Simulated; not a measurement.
# C4H11FSi: molecular dynamics

Aim: follow the molecule's vibrations and see whether its bonds hold. The start is relaxed first. Runs: 100 steps of 0.5 fs under a Nosé-Hoover thermostat at 500 K; 100 steps of 0.25 fs at constant energy, with velocities drawn for 300 K; 100 steps of 0.5 fs at constant energy, with velocities drawn for 300 K. SMILES of the start: FCCCC[SiH3].

Program: an electronic-structure code. Level of theory: RKS PBE0-D4/STO-3G. These are calculated values, not measurements.

## 1. The starting structure

Bond lengths (14 of 16 bonds, heavy atoms first): F1–C2 1.368 Å, C2–C3 1.537 Å, C3–C4 1.442 Å, C4–C5 1.556 Å, C5–Si6 1.887 Å, C2–H7 1.122 Å, C2–H8 1.110 Å, C3–H9 1.122 Å, C3–H10 1.123 Å, C4–H11 1.053 Å, C4–H12 1.136 Å, C5–H13 1.132 Å, C5–H14 1.092 Å, Si6–H15 1.490 Å. Angles (14 of 30 angles, heavy atoms first): F1–C2–C3 111.1°, C2–C3–C4 111.9°, C3–C4–C5 115.3°, C4–C5–Si6 118.6°, F1–C2–H7 106.1°, F1–C2–H8 109.8°, C3–C2–H7 111.9°, C3–C2–H8 111.5°, C2–C3–H9 108.3°, C2–C3–H10 107.0°, C4–C3–H9 111.2°, C4–C3–H10 114.1°, C3–C4–H11 114.3°, C3–C4–H12 109.4°.

The coordinates stand in the first input below.

## 2. Relaxing the start

Contents of input.yaml:

```yaml
crystal:
  periodic: [false, false, false]
  atoms:
    - { symbol: F, position_ang: [1.1888, -2.7266, 0.1607] }
    - { symbol: C, position_ang: [1.9071, -1.6088, -0.1634] }
    - { symbol: C, position_ang: [1.0949, -0.3324, 0.106] }
    - { symbol: C, position_ang: [-0.0508, -0.2299, -0.7633] }
    - { symbol: C, position_ang: [-0.9055, 1.058, -0.5874] }
    - { symbol: Si, position_ang: [-1.9155, 1.262, 0.994] }
    - { symbol: H, position_ang: [2.8408, -1.649, 0.4566] }
    - { symbol: H, position_ang: [2.2348, -1.6657, -1.2223] }
    - { symbol: H, position_ang: [1.7767, 0.5511, -0.0146] }
    - { symbol: H, position_ang: [0.8429, -0.3277, 1.2002] }
    - { symbol: H, position_ang: [0.1772, -0.2971, -1.7895] }
    - { symbol: H, position_ang: [-0.7557, -1.0978, -0.5619] }
    - { symbol: H, position_ang: [-1.6574, 1.1844, -1.4242] }
    - { symbol: H, position_ang: [-0.2465, 1.9276, -0.634] }
    - { symbol: H, position_ang: [-1.0243, 1.2039, 2.1861] }
    - { symbol: H, position_ang: [-2.6344, 2.5758, 0.997] }
    - { symbol: H, position_ang: [-2.892, 0.172, 1.1002] }
basis:
  gaussian: { orbitals: STO-3G }
hamiltonian:
  xc: pbe0
  dispersion: d4
relax:
  f_tol: 0.02
  max_steps: 40
```

On the command line:

```sh
$ dft run input.yaml --threads 1 --pin off --max-ram 2048MiB --backend cpu --events-out ev --progress --plain --runs-dir out
```

Output:

```text
Warning: RAYON_NUM_THREADS=1 ignored (pool sized by the plan → 1); use --threads N
The last accepted step is kept in <dir> (removed where the run ends without a failure and the disk answers)
Engine: dft, aarch64-unknown-linux-gnu
Functional definition: PBE0
  parameter a = 0.25
  parameter kappa = 0.804
  parameter beta = 0.06672455060314922
  exchange = (1 - a)*pbe_x(kappa = kappa, mu = beta*pi^2/3) + a*exact_x
  correlation = pbe_c(beta = beta)
670 factors; integrals over basis functions are off by at most 1.3e-5 eV
mean field evaluation 1: about -14728.6426 eV, gradient 1.8e1 eV
mean field evaluation 2: about -14729.0953 eV, gradient 1.5e1 eV
mean field evaluation 4: about -14729.7363 eV, gradient 3.7e-1 eV
mean field evaluation 8: about -14729.6799 eV, gradient 1.3e-3 eV
mean field -14729.67985963 eV, -541.3057507059 hartree, gradient 2.0e-5 eV, S^2 0.000000; 0 other end points of the search recorded, 0 dependent functions left out
the calculation of the forces begins
reference -14729.67987959 eV, -541.3057514395 hartree; 29, 29 occupied and 16, 16 virtual orbitals, 670 factors
relax step   1: F+E_penalty+E_count = -14729.97055315 eV  Δ(F+E_penalty+E_count) = +0.000e0 eV  max|allowed force component| = 5.921e0 eV/Å  Δτ_max = 0.0000 Å  (21 SCF iters, accepted)
these checks for a lower state are left out or cut short: starts, cluster_reference, orbital_swaps, neighbouring_geometries, increment
670 factors; integrals over basis functions are off by at most 1.2e-5 eV
mean field evaluation 16: about -14730.1958 eV, gradient 2.2e-1 eV
mean field -14730.19601774 eV, -541.3247191664 hartree, gradient 2.2e-5 eV, S^2 0.000000; 0 other end points of the search recorded, 0 dependent functions left out
the calculation of the forces begins
reference -14730.19603763 eV, -541.3247198974 hartree; 29, 29 occupied and 16, 16 virtual orbitals, 670 factors
relax step   2: F+E_penalty+E_count = -14730.48757473 eV  Δ(F+E_penalty+E_count) = -5.170e-1 eV  max|allowed force component| = 1.094e0 eV/Å  Δτ_max = 0.1170 Å  (24 SCF iters, accepted)
these checks for a lower state are left out or cut short: starts, cluster_reference, orbital_swaps, neighbouring_geometries, increment
670 factors; integrals over basis functions are off by at most 1.2e-5 eV
mean field -14730.24230655 eV, -541.3264202487 hartree, gradient 1.9e-5 eV, S^2 0.000000; 0 other end points of the search recorded, 0 dependent functions left out
the calculation of the forces begins
reference -14730.24232650 eV, -541.3264209820 hartree; 29, 29 occupied and 16, 16 virtual orbitals, 670 factors
relax step   3: F+E_penalty+E_count = -14730.53216425 eV  Δ(F+E_penalty+E_count) = -4.459e-2 eV  max|allowed force component| = 1.787e-1 eV/Å  Δτ_max = 0.0553 Å  (24 SCF iters, accepted)
these checks for a lower state are left out or cut short: starts, cluster_reference, orbital_swaps, neighbouring_geometries, increment
670 factors; integrals over basis functions are off by at most 1.2e-5 eV
mean field evaluation 32: about -14730.2466 eV, gradient 4.3e-4 eV
mean field -14730.24658131 eV, -541.3265773434 hartree, gradient 1.9e-5 eV, S^2 0.000000; 0 other end points of the search recorded, 0 dependent functions left out
the calculation of the forces begins
reference -14730.24660124 eV, -541.3265780759 hartree; 29, 29 occupied and 16, 16 virtual orbitals, 670 factors
relax step   4: F+E_penalty+E_count = -14730.53736259 eV  Δ(F+E_penalty+E_count) = -5.198e-3 eV  max|allowed force component| = 2.912e-2 eV/Å  Δτ_max = 0.0506 Å  (24 SCF iters, accepted)
these checks for a lower state are left out or cut short: starts, cluster_reference, orbital_swaps, neighbouring_geometries, increment
670 factors; integrals over basis functions are off by at most 1.2e-5 eV
mean field -14730.24730584 eV, -541.3266039695 hartree, gradient 1.9e-5 eV, S^2 0.000000; 0 other end points of the search recorded, 0 dependent functions left out
the calculation of the forces begins
reference -14730.24732578 eV, -541.3266047021 hartree; 29, 29 occupied and 16, 16 virtual orbitals, 670 factors
relax step   5: F+E_penalty+E_count = -14730.53844434 eV  Δ(F+E_penalty+E_count) = -1.082e-3 eV  max|allowed force component| = 2.591e-2 eV/Å  Δτ_max = 0.0329 Å  (23 SCF iters, accepted)
these checks for a lower state are left out or cut short: starts, cluster_reference, orbital_swaps, neighbouring_geometries, increment
670 factors; integrals over basis functions are off by at most 1.2e-5 eV
mean field -14730.24784972 eV, -541.3266239565 hartree, gradient 2.0e-5 eV, S^2 0.000000; 0 other end points of the search recorded, 0 dependent functions left out
the calculation of the forces begins
reference -14730.24786971 eV, -541.3266246910 hartree; 29, 29 occupied and 16, 16 virtual orbitals, 670 factors
relax step   6: F+E_penalty+E_count = -14730.54022129 eV  Δ(F+E_penalty+E_count) = -1.777e-3 eV  max|allowed force component| = 5.821e-2 eV/Å  Δτ_max = 0.1125 Å  (23 SCF iters, accepted)
these checks for a lower state are left out or cut short: starts, cluster_reference, orbital_swaps, neighbouring_geometries, increment
670 factors; integrals over basis functions are off by at most 1.2e-5 eV
mean field -14730.24853742 eV, -541.3266492291 hartree, gradient 1.9e-5 eV, S^2 0.000000; 0 other end points of the search recorded, 0 dependent functions left out
the calculation of the forces begins
reference -14730.24855742 eV, -541.3266499641 hartree; 29, 29 occupied and 16, 16 virtual orbitals, 670 factors
relax step   7: F+E_penalty+E_count = -14730.54090572 eV  Δ(F+E_penalty+E_count) = -6.844e-4 eV  max|allowed force component| = 4.364e-2 eV/Å  Δτ_max = 0.0244 Å  (24 SCF iters, accepted)
these checks for a lower state are left out or cut short: starts, cluster_reference, orbital_swaps, neighbouring_geometries, increment
670 factors; integrals over basis functions are off by at most 1.2e-5 eV
mean field -14730.24919664 eV, -541.3266734549 hartree, gradient 1.9e-5 eV, S^2 0.000000; 0 other end points of the search recorded, 0 dependent functions left out
the calculation of the forces begins
reference -14730.24921666 eV, -541.3266741907 hartree; 29, 29 occupied and 16, 16 virtual orbitals, 670 factors
relax step   8: F+E_penalty+E_count = -14730.54170496 eV  Δ(F+E_penalty+E_count) = -7.992e-4 eV  max|allowed force component| = 2.190e-2 eV/Å  Δτ_max = 0.0687 Å  (23 SCF iters, accepted)
these checks for a lower state are left out or cut short: starts, cluster_reference, orbital_swaps, neighbouring_geometries, increment
670 factors; integrals over basis functions are off by at most 1.3e-5 eV
mean field evaluation 64: about -14730.3120 eV, gradient 4.1e-3 eV
mean field -14730.24930337 eV, -541.3266773773 hartree, gradient 1.9e-5 eV, S^2 0.000000; 0 other end points of the search recorded, 0 dependent functions left out
the calculation of the forces begins
reference -14730.24932339 eV, -541.3266781128 hartree; 29, 29 occupied and 16, 16 virtual orbitals, 670 factors
relax step   9: F+E_penalty+E_count = -14730.54191891 eV  Δ(F+E_penalty+E_count) = -2.140e-4 eV  max|allowed force component| = 2.161e-2 eV/Å  Δτ_max = 0.0474 Å  (23 SCF iters, accepted)
these checks for a lower state are left out or cut short: starts, cluster_reference, orbital_swaps, neighbouring_geometries, increment
670 factors; integrals over basis functions are off by at most 1.4e-5 eV
mean field -14730.24931836 eV, -541.3266779280 hartree, gradient 2.1e-5 eV, S^2 0.000000; 0 other end points of the search recorded, 0 dependent functions left out
the calculation of the forces begins
reference -14730.24933836 eV, -541.3266786630 hartree; 29, 29 occupied and 16, 16 virtual orbitals, 670 factors
relax step  10: F+E_penalty+E_count = -14730.54201020 eV  Δ(F+E_penalty+E_count) = -9.128e-5 eV  max|allowed force component| = 1.582e-2 eV/Å  Δτ_max = 0.0197 Å  (17 SCF iters, accepted)
670 factors; integrals over basis functions are off by at most 1.4e-5 eV
mean field -14730.24931836 eV, -541.3266779280 hartree, gradient 2.1e-5 eV, S^2 0.000000; 1 other end points of the search recorded, 0 dependent functions left out
the calculation of the forces begins
reference -14730.24933836 eV, -541.3266786630 hartree; 29, 29 occupied and 16, 16 virtual orbitals, 670 factors
Total energy: -14730.54203020 eV, -541.3374348897 hartree
Atom 0 at     1.039170    -2.768171     0.103167 Å, force     0.001891    -0.000030     0.000302 eV/Å
Atom 1 at     1.859040    -1.649374    -0.093078 Å, force    -0.001500     0.003380    -0.001436 eV/Å
Atom 2 at     1.078311    -0.319234     0.141461 Å, force     0.006442     0.000967     0.004048 eV/Å
Atom 3 at    -0.113058    -0.177647    -0.834946 Å, force    -0.006906    -0.001652    -0.003128 eV/Å
Atom 4 at    -0.937531     1.116764    -0.622664 Å, force     0.003428     0.005975     0.000005 eV/Å
Atom 5 at    -1.817183     1.225716     1.032924 Å, force    -0.003446    -0.011554     0.015817 eV/Å
Atom 6 at     2.730296    -1.685240     0.602076 Å, force    -0.003240     0.000297    -0.002150 eV/Å
Atom 7 at     2.265063    -1.650999    -1.131739 Å, force    -0.002265     0.000200     0.002794 eV/Å
Atom 8 at     1.776314     0.521651     0.011331 Å, force    -0.001344     0.000442     0.001634 eV/Å
Atom 9 at     0.720036    -0.295667     1.181335 Å, force     0.000960    -0.002182    -0.001337 eV/Å
Atom 10 at     0.276987    -0.196365    -1.865243 Å, force    -0.001819     0.001015     0.002814 eV/Å
Atom 11 at    -0.762358    -1.060523    -0.724056 Å, force    -0.000482     0.000504     0.000166 eV/Å
Atom 12 at    -1.685922     1.181355    -1.423518 Å, force     0.002284    -0.000610    -0.001193 eV/Å
Atom 13 at    -0.275843     1.984274    -0.746138 Å, force     0.000147    -0.000502    -0.002554 eV/Å
Atom 14 at    -0.877643     1.416044     2.111956 Å, force    -0.011099    -0.000478    -0.012583 eV/Å
Atom 15 at    -2.731191     2.343271     1.022005 Å, force     0.010013    -0.011477    -0.002652 eV/Å
Atom 16 at    -2.563388     0.013943     1.275328 Å, force     0.006936     0.015704    -0.000547 eV/Å
Dipole moment:     0.101165     0.185441    -0.057078 e Å
```

It took 44 s on 1 thread of Arm Neoverse V1, shared host; peak memory 0.13 GiB.

Relaxation path:

```tsv
step	energy from step 1 (eV)	largest force component (eV/Å)
1	0.0000	5.9207
2	-0.5170	1.0940
3	-0.5616	0.1787
4	-0.5668	0.0291
5	-0.5679	0.0259
6	-0.5697	0.0582
7	-0.5704	0.0436
8	-0.5712	0.0219
9	-0.5714	0.0216
10	-0.5715	0.0158
```

Step 1 is the start.

After: Bond lengths (14 of 16 bonds, heavy atoms first): F1–C2 1.401 Å, C2–C3 1.560 Å, C3–C4 1.547 Å, C4–C5 1.549 Å, C5–Si6 1.878 Å, C2–H7 1.115 Å, C2–H8 1.115 Å, C3–H9 1.101 Å, C3–H10 1.100 Å, C4–H11 1.102 Å, C4–H12 1.102 Å, C5–H13 1.098 Å, C5–H14 1.098 Å, Si6–H15 1.443 Å. Angles (14 of 30 angles, heavy atoms first): F1–C2–C3 111.5°, C2–C3–C4 111.6°, C3–C4–C5 113.6°, C4–C5–Si6 114.7°, F1–C2–H7 110.1°, F1–C2–H8 110.0°, C3–C2–H7 108.9°, C3–C2–H8 108.9°, C2–C3–H9 108.4°, C2–C3–H10 108.9°, C4–C3–H9 110.1°, C4–C3–H10 110.1°, C3–C4–H11 108.4°, C3–C4–H12 108.5°.

## 3. Run 1

100 steps of 0.5 fs under a Nosé-Hoover thermostat at 500 K, from the relaxed start.

Contents of input.yaml:

```yaml
crystal:
  periodic: [false, false, false]
  atoms:
    - { symbol: F, position_ang: [1.03917, -2.768171, 0.103167] }
    - { symbol: C, position_ang: [1.85904, -1.649374, -0.093078] }
    - { symbol: C, position_ang: [1.078311, -0.319234, 0.141461] }
    - { symbol: C, position_ang: [-0.113058, -0.177647, -0.834946] }
    - { symbol: C, position_ang: [-0.937531, 1.116764, -0.622664] }
    - { symbol: Si, position_ang: [-1.817183, 1.225716, 1.032924] }
    - { symbol: H, position_ang: [2.730296, -1.68524, 0.602076] }
    - { symbol: H, position_ang: [2.265063, -1.650999, -1.131739] }
    - { symbol: H, position_ang: [1.776314, 0.521651, 0.011331] }
    - { symbol: H, position_ang: [0.720036, -0.295667, 1.181335] }
    - { symbol: H, position_ang: [0.276987, -0.196365, -1.865243] }
    - { symbol: H, position_ang: [-0.762358, -1.060523, -0.724056] }
    - { symbol: H, position_ang: [-1.685922, 1.181355, -1.423518] }
    - { symbol: H, position_ang: [-0.275843, 1.984274, -0.746138] }
    - { symbol: H, position_ang: [-0.877643, 1.416044, 2.111956] }
    - { symbol: H, position_ang: [-2.731191, 2.343271, 1.022005] }
    - { symbol: H, position_ang: [-2.563388, 0.013943, 1.275328] }
basis:
  gaussian: { orbitals: STO-3G }
hamiltonian:
  xc: pbe0
  dispersion: d4
md:
  timestep: 0.5
  n_steps: 100
  ensemble: nvt_nose_hoover
  temperature: 500.0
  initial_velocities: maxwell_boltzmann
  seed: 663159
```

On the command line:

```sh
$ dft run input.yaml --threads 1 --pin off --max-ram 2048MiB --backend cpu --events-out ev --progress --plain --runs-dir out
```

Output, cut to the lines that bear on the results:

```text
Warning: RAYON_NUM_THREADS=1 ignored (pool sized by the plan → 1); use --threads N
[...]
Functional definition: PBE0
[...]
668 factors; integrals over basis functions are off by at most 1.6e-5 eV
[...]
mean field -14730.24930209 eV, -541.3266773301 hartree, gradient 1.9e-5 eV, S^2 0.000000; 0 other end points of the search recorded, 0 dependent functions left out
[...]
reference -14730.24932213 eV, -541.3266780669 hartree; 29, 29 occupied and 16, 16 virtual orbitals, 668 factors
[...]
md step    36: t =    18.00 fs  T =   158.6 K  F+E_penalty+E_count = -14729.86618335 eV  E_kin = 0.307443 eV  conserved = -14729.56639954 eV  (23 SCF iters, 3 dispersion substeps)
[...]
md step    47: t =    23.50 fs  T =   285.5 K  F+E_penalty+E_count = -14730.10969056 eV  E_kin = 0.553472 eV  conserved = -14729.56881999 eV  (24 SCF iters, 3 dispersion substeps)
md step    48: t =    24.00 fs  T =   314.8 K  F+E_penalty+E_count = -14730.16699574 eV  E_kin = 0.610381 eV  conserved = -14729.56991270 eV  (25 SCF iters, 3 dispersion substeps)
```

## 4. More of the same log: dynamics from the start

Output, continued, cut to the lines that bear on the results:

```text
md step    49: t =    24.50 fs  T =   332.0 K  F+E_penalty+E_count = -14730.20037492 eV  E_kin = 0.643739 eV  conserved = -14729.57069723 eV  (25 SCF iters, 3 dispersion substeps)
[...]
md step    62: t =    31.00 fs  T =   236.7 K  F+E_penalty+E_count = -14730.00361267 eV  E_kin = 0.458868 eV  conserved = -14729.56757859 eV  (24 SCF iters, 3 dispersion substeps)
[...]
Atom 13 at    -0.285750     1.904548    -0.862215 Å, force    -0.679051     0.009917     0.457850 eV/Å
Atom 14 at    -0.767592     1.441551     2.033826 Å, force    -0.341258     0.118475     0.061364 eV/Å
Atom 15 at    -2.822389     2.194642     0.946258 Å, force     0.296189     0.512385     0.207370 eV/Å
Atom 16 at    -2.549795     0.023519     1.292336 Å, force     0.261517    -0.469473     0.204621 eV/Å
Dipole moment:     0.125404     0.197488    -0.002424 e Å
```

Wall time 6.7 min (1 thread of Arm Neoverse V1, shared host); peak memory 0.12 GiB.

## 5. What the atoms did

The trajectory, every 8 steps (energies from step 0):

```tsv
time (fs)	T (K)	potential energy change (meV/atom)	conserved energy change (meV/atom)
0.0	500	0.0	0.00
4.0	199	34.6	0.26
8.0	107	45.3	0.41
12.0	328	20.0	0.31
16.0	258	28.2	0.22
20.0	242	30.1	0.14
24.0	315	22.1	0.15
28.0	209	34.5	0.31
32.0	243	31.0	0.32
36.0	283	26.9	0.25
40.0	189	38.1	0.27
44.0	290	26.9	0.19
48.0	345	21.2	0.18
50.0	262	31.1	0.27
```

time (fs), T (K) and a bar:
```
      0.0        500 ##############################
      2.0        319 #################
      4.5        190 ########
      6.5         86 
      8.5        165 ######
     11.0        344 ###################
     13.0        339 ##################
     15.0        346 ###################
     17.5        149 #####
     19.5        236 ###########
     21.5        209 #########
     24.0        315 #################
     26.0        276 ##############
     28.5        227 ##########
     30.5        244 ###########
     32.5        260 #############
     35.0        329 ##################
     37.0        242 ###########
     39.0        228 ##########
     41.5        160 #####
     43.5        262 #############
     45.5        322 #################
     48.0        345 ###################
     50.0        262 #############
```

(Part 1 of 3 ends here.)
